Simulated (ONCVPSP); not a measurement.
# Fr: variants of one ONCV potential, part 2 of 3

Aim: generate and test one potential in full, then change one design choice at a time and see what happens to hardness, ghosts and transferability.

ONCVPSP 4.0.1.1 (patched build); first potential PBEsol, scalar-relativistic. Earlier steps stand in the parts before.

## (4) Does it scatter like the atom?

Taken from the files of the generation run. The phase is arctan(r·R′/R) of the radial function R, unwrapped, with energies in Ha. A pole is an energy at which the radial function vanishes at the test radius. The pseudo phase is shifted by a multiple of π to meet the all-electron one at the reference energy. Levels narrower than the energy grid can be missing from the poles. The last column is the largest difference on the grid between −0.5 and +0.5 Ha.

```tsv
channel	radius (bohr)	reference (Ha)	poles AE	poles PS	window around the reference with phases within 0.05 rad (Ha)	largest difference near zero (rad)
s	3.31	-0.08	-1.00, 1.36, 4.84	-1.00, 1.20, 2.86	below 1.4	0.006
p	3.19	-0.45	-0.24, 2.36	-0.24, 2.39	below 3.5	0.004
d	3.15	0.13	-2.10, 0.79, 3.71	0.78, 3.71	-2.1 to 1.7	0.003
```

Phases (rad) along the scan:

| E (Ha) | s AE | s PS | d AE | d PS |
| --- | --- | --- | --- | --- |
| -2.98 | 1.416 | 1.416 | 1.418 | -1.724 |
| -2.54 | 1.398 | 1.397 | 1.401 | -1.739 |
| -2.10 | 1.370 | 1.369 | -1.726 | -1.760 |
| -1.66 | 1.318 | 1.317 | -1.789 | -1.791 |
| -1.22 | 1.048 | 1.047 | -1.841 | -1.842 |
| -0.78 | -1.795 | -1.796 | -1.945 | -1.947 |
| -0.34 | -2.079 | -2.079 | -2.311 | -2.314 |
| 0.10 | -3.444 | -3.447 | -4.074 | -4.074 |
| 0.54 | -4.439 | -4.447 | -4.610 | -4.611 |
| 0.98 | -4.631 | -4.649 | -4.777 | -4.781 |
| 1.42 | -4.724 | -4.778 | -4.959 | -4.971 |
| 1.86 | -4.806 | -5.411 | -5.857 | -5.971 |
| 2.30 | -4.947 | -7.713 | -7.499 | -7.511 |
| 2.74 | -5.804 | -7.835 | -7.714 | -7.715 |
| 3.18 | -7.523 | -7.902 | -7.794 | -7.794 |
| 3.62 | -7.718 | -7.986 | -7.845 | -7.845 |
| 4.06 | -7.787 | -8.245 | -7.888 | -7.892 |
| 4.50 | -7.829 | -10.427 | -7.940 | -7.957 |
| 4.94 | -7.861 | -10.833 | -8.034 | -8.152 |

## (5) Plane-wave cutoff and ghosts

Read off the output, the cutoffs (Ha) at which the residual kinetic energy of the hardest occupied pseudo-wave falls to 1 and 0.1 mHa per electron: 3.0 Ha and 4.8 Ha.

The program's own ghost test: no bound ghost flagged; no localised positive-energy state flagged.

Cutoff (Ha) at which the first wave of each channel reaches a given error (Ha per electron):

| error | s | p | d |
| --- | --- | --- | --- |
| 1.0e-02 | 1.5 | 2.2 | 1.6 |
| 3.2e-03 | 1.8 | 2.6 | 2.1 |
| 1.0e-03 | 2.4 | 3.0 | 2.5 |
| 3.2e-04 | 3.4 | 3.8 | 2.9 |
| 1.0e-04 | 4.4 | 4.8 | 3.7 |
| 3.2e-05 | 4.9 | 6.0 | 5.0 |
| 1.0e-05 | 5.4 | 6.8 | 7.3 |

## (6) Variant: local potential polynomial inside 2.05 bohr (lpopt 3, dvloc0 4.5 Ha)

The input, Fr.dat:

```
# ATOM AND REFERENCE CONFIGURATION
# atsym  z   nc   nv     iexc    psfile
  Fr 87.00   13    3  -116133      upf
#
#   n    l    f
    1    0    2.00
    2    0    2.00
    2    1    6.00
    3    0    2.00
    3    1    6.00
    3    2   10.00
    4    0    2.00
    4    1    6.00
    4    2   10.00
    4    3   14.00
    5    0    2.00
    5    1    6.00
    5    2   10.00
    6    0    2.00
    6    1    6.00
    7    0    1.00
#
# PSEUDOPOTENTIAL AND OPTIMIZATION
# lmax
    2
#
#   l,   rc,      ep,       ncon, nbas, qcut
    0    3.25    0.00    3    6    3.60
    1    3.15    0.00    4    8    3.90
    2    3.10    0.13    5    8    3.60
#
# LOCAL POTENTIAL
# lloc, lpopt,  rc(5),   dvloc0
    4    3    2.05    4.50
#
# VANDERBILT-KLEINMAN-BYLANDER PROJECTORs
# l, nproj, debl
    0    2    1.10
    1    2    1.80
    2    2    3.10
#
# MODEL CORE CHARGE
# icmod, fcfact, rcfact
    0    0.00    0.00
#
# LOG DERIVATIVE ANALYSIS
# epsh1, epsh2, depsh
   -3.00    5.00    0.02
#
# OUTPUT GRID
# rlmax, drl
    6.00    0.01
#
# TEST CONFIGURATIONS
# ncnf
    4
# nvcnf
#   n    l    f
    3
    6    0    2.00
    6    1    6.00
    7    0    0.00
#
    3
    6    0    2.00
    6    1    6.00
    7    0    0.50
#
    4
    6    0    2.00
    6    1    6.00
    7    0    0.00
    7    1    1.00
#
    3
    6    0    2.00
    6    1    5.00
    7    0    1.00
#
```

Command:

```console
$ oncvpsp.x < Fr.dat > Fr.out
```

What the program wrote to Fr.out (without the consistency checks and plot data):

```text
ONCVPSP  (Optimized Norm-Conservinng Vanderbilt PSeudopotential)
scalar-relativistic version 4.0.1.1, modified

[... all-electron levels as in step 2 ...]

Begin loop to  construct optimized pseudo wave functions
and semi-local pseudopoentials for all angular momenta

Calculating optimized projector #   1

 for l=   0

    Fraction of norm inside rc  0.983459
    Optimizing pswf for qcut=   3.60 a_B^-1,  ecut=   6.50 Ha
    Residual kinetic energy error=  1.16D-06 Ha

    Energy error per electron        Cutoff
         Ha          eV             Ha
         0.01000     0.27211        1.47
         0.00100     0.02721        2.39
         0.00010     0.00272        4.44
         0.00001     0.00027        5.41

Calculating optimized projector #   2

 for l=   0

    Fraction of norm inside rc  0.097618
    Optimizing pswf for qcut=   3.60 a_B^-1,  ecut=   6.50 Ha
    Residual kinetic energy error=  2.20D-06 Ha

    Energy error per electron        Cutoff
         Ha          eV             Ha
         0.01000     0.27211        1.17
         0.00100     0.02721        1.96
         0.00010     0.00272        4.66
         0.00001     0.00027        5.75

   Wellstate for l =  1  n =  8
     eigenvalue =   1.3500
     asymptotic potential =   1.8500
     half-point radius =  4.8950

Calculating optimized projector #   1

 for l=   1

    Fraction of norm inside rc  0.870957
    Optimizing pswf for qcut=   3.90 a_B^-1,  ecut=   7.59 Ha
    Residual kinetic energy error=  2.39D-06 Ha

    Energy error per electron        Cutoff
         Ha          eV             Ha
         0.01000     0.27211        2.25
         0.00100     0.02721        3.05
         0.00010     0.00272        4.75
         0.00001     0.00027        6.84

Calculating optimized projector #   2

 for l=   1

    Fraction of norm inside rc  0.293891
    Optimizing pswf for qcut=   3.90 a_B^-1,  ecut=   7.59 Ha
    Residual kinetic energy error=  1.05D-04 Ha

    Energy error per electron        Cutoff
         Ha          eV             Ha
         0.01000     0.27211        3.42
         0.00100     0.02721        5.33
         0.00010     0.00272        7.92
         0.00001     0.00027       25.12

   Wellstate for l =  2  n =  7
     eigenvalue =   0.1300
     asymptotic potential =   0.6300
     half-point radius = 15.0938

   Wellstate for l =  2  n =  9
     eigenvalue =   3.2300
     asymptotic potential =   3.7300
     half-point radius =  4.9503

Calculating optimized projector #   1

 for l=   2

    Fraction of norm inside rc  0.162039
    Optimizing pswf for qcut=   3.61 a_B^-1,  ecut=   6.50 Ha
    Residual kinetic energy error=  1.29D-05 Ha

    Energy error per electron        Cutoff
         Ha          eV             Ha
         0.01000     0.27211        1.61
         0.00100     0.02721        2.49
         0.00010     0.00272        3.66
         0.00001     0.00027        7.28

Calculating optimized projector #   2

 for l=   2

    Fraction of norm inside rc  0.221569
    Optimizing pswf for qcut=   3.61 a_B^-1,  ecut=   6.50 Ha
    Residual kinetic energy error=  1.10D-02 Ha

    Energy error per electron        Cutoff
         Ha          eV             Ha
         0.01000     0.27211        6.39
         0.00100     0.02721       11.06
         0.00010     0.00272       23.81
         0.00001     0.00027       27.22

Construct Vanderbilt / Kleinmman-Bylander projectors

B matrix Hermiticity error, ll=   0
   1   2    5.3072E-05

  Orthonormal projector coefficients -1.2798E+00  4.4303E-01

B matrix Hermiticity error, ll=   1
   1   2   -1.4331E-04

  Orthonormal projector coefficients -1.0642E+00  5.3763E-01

B matrix Hermiticity error, ll=   2
   1   2   -6.5540E-05

  Orthonormal projector coefficients  1.7624E+00  5.1593E-01

Pseudoatom total energy  -19.571577

Diagnostic tests using Vanderbilt-Kleinman-Bylander pseudopotentials
  1 or more projectors used as specified by nproj input data

   l    rcore       rmatch      e in        delta e   norm test  slope test

   0   3.2657132   3.3648674  -1.0485650   0.0000013   1.0001212   1.0001144
   0   3.2657132   3.3648674  -0.0797454   0.0000016   1.0000263   0.9999862

   1   3.1505775   3.2462358  -0.4499708  -0.0000002   1.0000484   1.0000508
   1   3.1505775   3.2462358   1.3500292   0.0000094   1.0000796   1.0000796

   2   3.1131081   3.2076288   0.1300000   0.0000009   1.0000354   1.0000354
   2   3.1131081   3.2076288   3.2300000   0.0000125   1.0001383   1.0001383

 Testing for bound ghosts
   n   l    E NL Schr. Eq   E Basis Diag.   E Cutoff

   1   0       -1.048564       -1.048102     12.17
   2   0       -0.079744       -0.070988     12.17

   2   1       -0.449971       -0.449963     30.60

   3   2       -0.007605        0.011808     35.48

 Testing for highly-localized positive-energy ghosts
       l    <radius>/rc     E Basis Diag.   E Cutoff

Test configuration 0

   n   l     f        eae           eps        diff
   1   0  2.0000-3725.89292583
   2   0  2.0000 -681.61315925
   2   1  6.0000 -575.97132875
   3   0  2.0000 -168.12708931
   3   1  6.0000 -138.37012183
   3   2 10.0000 -110.37925153
   4   0  2.0000  -40.66251118
   4   1  6.0000  -30.92702658
   4   2 10.0000  -20.40250219
   4   3 14.0000   -8.97504346
   5   0  2.0000   -8.15062782
   5   1  6.0000   -5.27366543
   5   2 10.0000   -2.11730889
   6   0  2.0000   -1.04856500   -1.04856372    1.28D-06
   6   1  6.0000   -0.44997080   -0.44997097   -1.71D-07
   7   0  1.0000   -0.07974543   -0.07974383    1.60D-06

    Total energies and differences
      AE_ref= -2.42524199D+04  AE_tst= -2.42524199D+04  dif=  0.00D+00
      PS_ref= -1.95715773D+01  PS_tst= -1.95715773D+01  dif= -8.88D-14
      PSP excitation error=  8.88D-14

Test configuration 1

   n   l     f        eae           eps        diff
   1   0  2.0000-3726.08800031
   2   0  2.0000 -681.80819298
   2   1  6.0000 -576.16634395
   3   0  2.0000 -168.32215060
   3   1  6.0000 -138.56517940
   3   2 10.0000 -110.57431086
   4   0  2.0000  -40.85754523
   4   1  6.0000  -31.12204959
   4   2 10.0000  -20.59751623
   4   3 14.0000   -9.17005460
   5   0  2.0000   -8.34547495
   5   1  6.0000   -5.46841937
   5   2 10.0000   -2.31187002
   6   0  2.0000   -1.24264738   -1.24305189   -4.05D-04
   6   1  6.0000   -0.64120160   -0.64117632    2.53D-05

    Total energies and differences
      AE_ref= -2.42524199D+04  AE_tst= -2.42522740D+04  dif=  1.46D-01
      PS_ref= -1.95715773D+01  PS_tst= -1.94256346D+01  dif=  1.46D-01
      PSP excitation error= -1.03D-05

Test configuration 2

   n   l     f        eae           eps        diff
   1   0  2.0000-3725.98442620
   2   0  2.0000 -681.70464425
   2   1  6.0000 -576.06280693
   3   0  2.0000 -168.21858461
   3   1  6.0000 -138.46161576
   3   2 10.0000 -110.47074608
   4   0  2.0000  -40.75399664
   4   1  6.0000  -31.01850798
   4   2 10.0000  -20.49398029
   4   3 14.0000   -9.06652049
   5   0  2.0000   -8.24204451
   5   1  6.0000   -5.36504755
   5   2 10.0000   -2.20861867
   6   0  2.0000   -1.13973534   -1.13987952   -1.44D-04
   6   1  6.0000   -0.54016417   -0.54014912    1.51D-05
   7   0  0.5000   -0.14481288   -0.14481368   -7.98D-07

    Total energies and differences
      AE_ref= -2.42524199D+04  AE_tst= -2.42523640D+04  dif=  5.59D-02
      PS_ref= -1.95715773D+01  PS_tst= -1.95156859D+01  dif=  5.59D-02
      PSP excitation error= -3.53D-06

Test configuration 3

   n   l     f        eae           eps        diff
   1   0  2.0000-3725.94870823
   2   0  2.0000 -681.66897305
   2   1  6.0000 -576.02711869
   3   0  2.0000 -168.18297198
   3   1  6.0000 -138.42600092
   3   2 10.0000 -110.43513146
   4   0  2.0000  -40.71840415
   4   1  6.0000  -30.98291355
   4   2 10.0000  -20.45838510
   4   3 14.0000   -9.03092764
   5   0  2.0000   -8.20644821
   5   1  6.0000   -5.32942748
   5   2 10.0000   -2.17296827
   6   0  2.0000   -1.10429466   -1.10451680   -2.22D-04
   6   1  6.0000   -0.50375069   -0.50362739    1.23D-04
   7   1  1.0000   -0.04619898   -0.04620835   -9.37D-06

    Total energies and differences
      AE_ref= -2.42524199D+04  AE_tst= -2.42523614D+04  dif=  5.85D-02
      PS_ref= -1.95715773D+01  PS_tst= -1.95130912D+01  dif=  5.85D-02
      PSP excitation error=  4.49D-05

Test configuration 4

   n   l     f        eae           eps        diff
   1   0  2.0000-3726.25494372
   2   0  2.0000 -681.97344776
   2   1  6.0000 -576.33176611
   3   0  2.0000 -168.48647165
   3   1  6.0000 -138.72950872
   3   2 10.0000 -110.73863590
   4   0  2.0000  -41.02115835
   4   1  6.0000  -31.28558108
   4   2 10.0000  -20.76095613
   4   3 14.0000   -9.33340552
   5   0  2.0000   -8.50693992
   5   1  6.0000   -5.62932428
   5   2 10.0000   -2.47075471
   6   0  2.0000   -1.38021893   -1.38367878   -3.46D-03
   6   1  5.0000   -0.75768079   -0.75899302   -1.31D-03
   7   0  1.0000   -0.27470617   -0.27473743   -3.13D-05

    Total energies and differences
      AE_ref= -2.42524199D+04  AE_tst= -2.42518202D+04  dif=  6.00D-01
      PS_ref= -1.95715773D+01  PS_tst= -1.89708831D+01  dif=  6.01D-01
      PSP excitation error= -9.75D-04
```

Wall time 5.5 s (1 thread of AMD EPYC 9R45, shared host).

The tests as a table, with energies relative to 6s2 6p6 7s1.

```csv
valence configuration,charge,ΔE all-electron (eV),error AE − PS (meV)
6s2 6p6 7s0,+1,3.971,-0.3
6s2 6p6 7s0.5,+0.5,1.521,-0.1
6s2 6p6 7s0 7p1,0,1.593,+1.2
6s2 6p5 7s1,+1,16.319,-27
```

Compared with the first run, the loose cutoff stays at 3.0 Ha, the largest test error goes from -26 to -27 meV and there is no bound ghost.

(Continued in part 3 of 3.)
